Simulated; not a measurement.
This script for the DFT code, driven from Python starts 6 runs on BrFH₄OSi₂, SMILES F[SiH](Br)O[SiH3]. What input does the engine get in each?

Script `run_methods.py`:
```python
"""One geometry of BrFH4OSi2, method by method."""

from pathlib import Path

import dft as az
import numpy as np

BASIS = "def2-SVP"


def main() -> None:
    geometry_ang = [
        ("F", (0.2199, 1.7741, 1.3864)),
        ("Si", (0.7449, 1.2674, -0.0153)),
        ("Br", (0.7261, 2.9044, -1.5143)),
        ("O", (-0.1582, 0.0723, -0.5596)),
        ("Si", (-0.7864, -1.3958, -0.0201)),
        ("H", (2.1266, 0.7766, 0.1852)),
        ("H", (-1.5519, -2.05, -1.0624)),
        ("H", (-1.6015, -1.164, 1.1852)),
        ("H", (0.3691, -2.2313, 0.3978)),
    ]
    system = az.Crystal.molecule()
    for symbol, xyz in geometry_ang:
        system = system.atom(symbol, xyz)

    calculation = system.calculation().basis(gaussian=BASIS).accuracy("high")

    print("functional    E (Ha)        dipole (D)   HOMO (eV)  LUMO (eV)")
    for name in ["lda", "lc_wpbe", "hf", "pbe", "b3lyp", "blyp"]:
        report = calculation.functional(name).forces().orbitals().run(threads=1, runs_dir="runs").report
        lines = Path(report["orbitals_path"]).read_text().splitlines()
        field_of = lambda key: [line.split("=")[1].strip() for line in lines if line.startswith(key)]
        orbitals = [(27.211386 * float(e), s, float(n)) for e, s, n in zip(field_of("Ene="), field_of("Spin="), field_of("Occup="))]
        homo = max(e for e, _, n in orbitals if n > 0.5)
        lumo = min(e for e, _, n in orbitals if n < 0.5)
        dipole = 4.803205 * np.linalg.norm(report["charge_distribution"]["dipole_moment_e_ang"])
        print(f"{name:10s} {report['free_energy_ev'] / 27.211386246:14.6f} {dipole:9.3f} {homo:11.3f} {lumo:10.3f}")


if __name__ == "__main__":
    main()
```

Run 1:
```yaml
crystal:
  periodic: [false, false, false]
  atoms:
    - { symbol: F, position_ang: [0.2199, 1.7741, 1.3864] }
    - { symbol: Si, position_ang: [0.7449, 1.2674, -0.0153] }
    - { symbol: Br, position_ang: [0.7261, 2.9044, -1.5143] }
    - { symbol: O, position_ang: [-0.1582, 0.0723, -0.5596] }
    - { symbol: Si, position_ang: [-0.7864, -1.3958, -0.0201] }
    - { symbol: H, position_ang: [2.1266, 0.7766, 0.1852] }
    - { symbol: H, position_ang: [-1.5519, -2.05, -1.0624] }
    - { symbol: H, position_ang: [-1.6015, -1.164, 1.1852] }
    - { symbol: H, position_ang: [0.3691, -2.2313, 0.3978] }
accuracy: high
basis:
  gaussian:
    orbitals: def2-SVP
hamiltonian:
  xc: lda
output:
  orbitals: {}
  forces: true
```

Run 2, against run 1:
```diff
-  xc: lda
+  xc: lc_wpbe
```

Run 3, against run 1:
```diff
-  xc: lda
+  xc: hf
```

Run 4, against run 1:
```diff
-  xc: lda
+  xc: pbe
```

Run 5, against run 1:
```diff
-  xc: lda
+  xc: b3lyp
```

Run 6, against run 1:
```diff
-  xc: lda
+  xc: blyp
```

```console
$ python run_methods.py
functional    E (Ha)        dipole (D)   HOMO (eV)  LUMO (eV)
lda          -3323.073873     1.897      -7.406     -1.009
lc_wpbe      -3329.524677     2.083     -11.418      2.529
hf           -3326.473452     2.197     -11.701      3.712
pbe          -3329.284966     1.827      -7.293     -0.743
b3lyp        -3330.227371     1.909      -8.309      0.013
blyp         -3330.142245     1.770      -7.040     -0.540
```

Notes:
- These settings explore the input space; basis and method may be short of convergence.
- The geometry is a force-field or estimated start, not a minimum of this method, and the basis set is short of its limit. A lower total doesn't mark the better method: functionals have no common bound, and MP2 and coupled cluster aren't variational.
- b3lyp holds the VWN-RPA fit, as in Gaussian; the form of ORCA and Turbomole is b3lyp5.
- Levels such as HOMO and LUMO are orbital energies: with these approximate functionals they aren't the ionisation energy and electron affinity, and their gap isn't the fundamental gap.
- It ran for 87 s on 1 thread of Arm Neoverse V1, with other jobs on the host, peak memory 0.57 GiB.

(Lines on the test bed's own set-up are left out of the output.)
